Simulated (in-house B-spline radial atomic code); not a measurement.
# Ba⁴⁴⁺: excited configurations

Aim: the energies of several excited configurations of Ba⁴⁴⁺ above a reference configuration, each from its own self-consistent run.

Method: Dirac-Hartree-Fock, average of configuration, Fermi nucleus, basis-set limit. Code: in-house B-spline radial atomic code version 1.

## Step 1: What is computed

```
element       : barium (Z = 56)
charge        : +44
electrons     : 12
configuration : [Ne] 3s2
Hamiltonian   : Dirac-Coulomb
nucleus       : Fermi, rms radius 4.838 fm
```

The outer shells:

[Ne] 3s2
```
[Ne] core
3s [↑↓]
```

Settings, as recorded:

```ini
Z = 56
electrons = 12.0
configuration = [Ne] 3s2
hamiltonian = dirac
method = hf
spin_polarised = False
nucleus = fermi
rms_radius = 4.8378
mass_number = 138
atomic_mass = 137.905247059
speed_of_light = 137.035999084
```

From the earlier run of the reference: total energy -6285.827756 hartree. Levels, eight at most:

```
orbital  occupation  energy (eV)  <r> (bohr)
  1s1/2           2     -40614.2     0.02555
  2s1/2           2     -8830.45      0.1071
  2p1/2           2     -8496.40     0.09024
  2p3/2           4     -8099.26     0.09588
  3s1/2           2     -3550.26      0.2594
```

## Step 2: [He] 2s2 2p5 3s2 5d1

The settings differ from step 1 so:

```diff
@@ -2,3 +2,3 @@
 electrons = 12.0
-configuration = [Ne] 3s2
+configuration = [He] 2s2 2p5 3s2 5d1
 hamiltonian = dirac
```

Main fields of the result record, rounded:

```text
{
  "status": "converged",
  "iterations": 7,
  "energy [hartree]": {"total": -6025.21246578, "kinetic": 6526.69097301, "nuclear": -13053.1916445, "coulomb": 590.765581968, "exact_exchange": -89.4773762416},
  "breit [hartree]": {"gaunt": 5.420607, "retardation": -0.4598075, "frequency_dependence": -0.05410353},
  "qed [hartree]": {"self_energy": 4.989202, "uehling": -0.7194217, "wichmann_kroll": 0.0181211},
  "recoil [hartree]": 0.01919382,
  "total_with_corrections [hartree]": -6015.99867408,
  "orbitals [hartree, bohr; first row names the columns]": [
    ["name", "occ", "eps", "<r>"],
    ["1s1/2", 2.0, -1502.8331, 0.025534],
    ["2s1/2", 2.0, -330.57174, 0.10651],
    ["2p1/2", 1.6667, -319.62925, 0.089546],
    ["2p3/2", 3.3333, -304.82533, 0.095104],
    ["3s1/2", 2.0, -133.29436, 0.25654],
    ["5d3/2", 0.4, -41.841399, 0.73949],
    ["5d5/2", 0.6, -41.648984, 0.74338]
  ],
  "sum_r [bohr^k]": {"-1": 233.0983, "1": 1.985263, "2": 0.8560944},
  "energy_minus_base [hartree]": 260.615291,
  "energy_minus_base_with_corrections [hartree]": 260.18613
}
```

Wall time 0.35 s (1 thread, shared host).

energy_minus_base is the energy less that of the reference run.

## Step 3: Run with [He] 2s1 2p6 3s2 7d1

The settings differ from step 2 so:

```diff
@@ -2,3 +2,3 @@
 electrons = 12.0
-configuration = [He] 2s2 2p5 3s2 5d1
+configuration = [He] 2s1 2p6 3s2 7d1
 hamiltonian = dirac
```

Result record:

```text
{
  "status": "converged",
  "iterations": 7,
  "energy [hartree]": {"total": -5982.54838741, "kinetic": 6459.01890601, "nuclear": -12942.2080086, "coulomb": 588.963151888, "exact_exchange": -88.3224367187},
  "breit [hartree]": {"gaunt": 5.56028, "retardation": -0.5003315, "frequency_dependence": -0.06775283},
  "qed [hartree]": {"self_energy": 4.724076, "uehling": -0.6812278, "wichmann_kroll": 0.01717492},
  "recoil [hartree]": 0.01812252,
  "total_with_corrections [hartree]": -5973.47804666,
  "orbitals [hartree, bohr; first row names the columns]": [
    ["name", "occ", "eps", "<r>"],
    ["1s1/2", 2.0, -1502.3674, 0.025551],
    ["2s1/2", 1.0, -331.80972, 0.10693],
    ["2p1/2", 2.0, -319.30593, 0.089658],
    ["2p3/2", 4.0, -304.49312, 0.095245],
    ["3s1/2", 2.0, -133.8342, 0.25644],
    ["7d3/2", 0.4, -21.151932, 1.5284],
    ["7d5/2", 0.6, -21.082727, 1.5337]
  ],
  "sum_r [bohr^k]": {"-1": 231.1161, "1": 2.762787, "2": 2.866471},
  "energy_minus_base [hartree]": 303.279369,
  "energy_minus_base_with_corrections [hartree]": 302.706757
}
```

Run time: 0.37 s. Hardware: 1 thread, shared host.

## Step 4: Run with [He] 2s2 2p5 3s2 7s1

The settings differ from step 3 so:

```diff
@@ -2,3 +2,3 @@
 electrons = 12.0
-configuration = [He] 2s1 2p6 3s2 7d1
+configuration = [He] 2s2 2p5 3s2 7s1
 hamiltonian = dirac
```

Result record:

```text
{
  "status": "converged",
  "iterations": 7,
  "energy [hartree]": {"total": -6005.54659281, "kinetic": 6507.53661385, "nuclear": -13004.6333316, "coulomb": 580.936454936, "exact_exchange": -89.3863299487},
  "breit [hartree]": {"gaunt": 5.417631, "retardation": -0.4584142, "frequency_dependence": -0.05407945},
  "qed [hartree]": {"self_energy": 4.994628, "uehling": -0.720163, "wichmann_kroll": 0.0181395},
  "recoil [hartree]": 0.01915055,
  "total_with_corrections [hartree]": -5996.32970096,
  "orbitals [hartree, bohr; first row names the columns]": [
    ["name", "occ", "eps", "<r>"],
    ["1s1/2", 2.0, -1503.7581, 0.025534],
    ["2s1/2", 2.0, -331.47611, 0.10649],
    ["2p1/2", 1.6667, -320.53875, 0.089532],
    ["2p3/2", 3.3333, -305.73126, 0.095088],
    ["3s1/2", 2.0, -134.06646, 0.25635],
    ["7s1/2", 1.0, -22.059712, 1.53]
  ],
  "sum_r [bohr^k]": {"-1": 232.2312, "1": 2.772901, "2": 2.842974},
  "energy_minus_base [hartree]": 280.281164,
  "energy_minus_base_with_corrections [hartree]": 279.855103
}
```

Wall time 0.29 s (1 thread, shared host).

Radial density 4πr²n(r) and radial functions P(r) = rR(r):

```
r (bohr)      4πr²n   2p3/2    7s1/2
 0.00225      9.378  0.0232   0.0923
 0.00339      17.44  0.0501   0.1249
 0.00510      30.32  0.1063   0.1622
 0.00768      47.92  0.2207   0.1974
  0.0116      65.64  0.4442   0.2142
  0.0174      72.96  0.8385   0.1839
  0.0262      63.83  1.4719   0.0717
  0.0395      54.15  2.3013  -0.1283
  0.0594      66.79  3.0184  -0.3138
  0.0895      71.04  3.0656  -0.2407
   0.135      34.39  2.1210   0.2115
   0.203      13.63  0.8350   0.3986
   0.305      7.899  0.1422  -0.3450
   0.460     0.7920  0.0067  -0.1431
   0.692     0.2885  0.0001   0.5322
    1.04     0.6040  0.0000  -0.7772
    1.57      1.046  0.0000   1.0229
    2.36     0.1224  0.0000   0.3499
    3.56  1.279e-05  0.0000   0.0036
    5.35  8.281e-10  0.0000   0.0000
```

On the record's full grid the radial density has clear maxima near r = 0.017, 0.073, 1.0, 1.6 bohr.

## Step 5: Configuration [He] 2s1 2p6 3s2 6s1

The settings differ from step 4 so:

```diff
@@ -2,3 +2,3 @@
 electrons = 12.0
-configuration = [He] 2s2 2p5 3s2 7s1
+configuration = [He] 2s1 2p6 3s2 6s1
 hamiltonian = dirac
```

Result record:

```text
{
  "status": "converged",
  "iterations": 12,
  "energy [hartree]": {"total": -5991.78471659, "kinetic": 6469.53855426, "nuclear": -12965.0601019, "coulomb": 592.108887626, "exact_exchange": -88.3720566108},
  "breit [hartree]": {"gaunt": 5.56644, "retardation": -0.5007865, "frequency_dependence": -0.0676823},
  "qed [hartree]": {"self_energy": 4.732157, "uehling": -0.6823227, "wichmann_kroll": 0.01720209},
  "recoil [hartree]": 0.01817033,
  "total_with_corrections [hartree]": -5982.70153929,
  "orbitals [hartree, bohr; first row names the columns]": [
    ["name", "occ", "eps", "<r>"],
    ["1s1/2", 2.0, -1502.0446, 0.025552],
    ["2s1/2", 1.0, -331.09116, 0.10798],
    ["2p1/2", 2.0, -319.02238, 0.089662],
    ["2p3/2", 4.0, -304.21163, 0.095249],
    ["3s1/2", 2.0, -133.58752, 0.25643],
    ["6s1/2", 1.0, -30.801229, 1.1113]
  ],
  "sum_r [bohr^k]": {"-1": 231.5242, "1": 2.343522, "2": 1.611454},
  "energy_minus_base [hartree]": 294.04304,
  "energy_minus_base_with_corrections [hartree]": 293.483264
}
```

Wall time 0.38 s (1 thread, shared host).

## Step 6: Run with [Ne] 3s1 6d1

The settings differ from step 5 so:

```diff
@@ -2,3 +2,3 @@
 electrons = 12.0
-configuration = [He] 2s1 2p6 3s2 6s1
+configuration = [Ne] 3s1 6d1
 hamiltonian = dirac
```

Result record:

```text
{
  "status": "converged",
  "iterations": 7,
  "energy [hartree]": {"total": -6184.09379202, "kinetic": 6687.09623944, "nuclear": -13412.375801, "coulomb": 639.69364489, "exact_exchange": -98.5078753717},
  "breit [hartree]": {"gaunt": 5.830764, "retardation": -0.5143154, "frequency_dependence": -0.06553525},
  "qed [hartree]": {"self_energy": 4.921105, "uehling": -0.708637, "wichmann_kroll": 0.01785752},
  "recoil [hartree]": 0.01902149,
  "total_with_corrections [hartree]": -6174.59353206,
  "orbitals [hartree, bohr; first row names the columns]": [
    ["name", "occ", "eps", "<r>"],
    ["1s1/2", 2.0, -1496.2404, 0.025551],
    ["2s1/2", 2.0, -327.46717, 0.10711],
    ["2p1/2", 2.0, -315.41664, 0.090145],
    ["2p3/2", 4.0, -300.78465, 0.095764],
    ["3s1/2", 1.0, -132.79293, 0.25804],
    ["6d3/2", 0.4, -28.792867, 1.1048],
    ["6d5/2", 0.6, -28.684846, 1.1093]
  ],
  "sum_r [bohr^k]": {"-1": 239.5122, "1": 2.19419, "2": 1.553682},
  "energy_minus_base [hartree]": 101.733964,
  "energy_minus_base_with_corrections [hartree]": 101.591272
}
```

Run time: 0.36 s. Hardware: 1 thread, shared host.

## Step 7: Energies above the reference

| net move | configuration | energy above the reference (eV) | with Breit, QED, recoil (eV) | largest <r> (bohr) |
| --- | --- | --- | --- | --- |
| 3s → 6d | [Ne] 3s1 6d1 | 2768.32 | 2764.44 | 1.11 |
| 2p → 5d | [He] 2s2 2p5 3s2 5d1 | 7091.70 | 7080.03 | 0.743 |
| 2p → 7s | [He] 2s2 2p5 3s2 7s1 | 7626.84 | 7615.25 | 1.53 |
| 2s → 6s | [He] 2s1 2p6 3s2 6s1 | 8001.32 | 7986.09 | 1.11 |
| 2s → 7d | [He] 2s1 2p6 3s2 7d1 | 8252.65 | 8237.07 | 1.53 |

Quantum defects of the promoted electron, δ = n − ζ/√(−2ε) with ζ = 45 and ε its orbital energy in hartree:

| promotion | δ |
| --- | --- |
| 3s → 6d | 0.063 |
| 2p → 5d | 0.074 |
| 2p → 7s | 0.225 |
| 2s → 6s | 0.267 |
| 2s → 7d | 0.075 |

**Reading.** The lowest of them is 3s → 6d at 2768.32 eV and the highest 2s → 7d at 8252.65 eV. Koopmans' estimate of the ionisation threshold is 3550.26 eV; 4 configurations exceed it by over 2 % and could autoionise. Of those tabulated, the defect is largest for 6s (0.27) and least for 6d (0.06); at this charge much of the defect is relativistic. Two partly filled shells share a symmetry and can mix in the average, which may lower the energy, for: 2s → 6s. These are averages over configurations, without correlation, not spectroscopic levels.
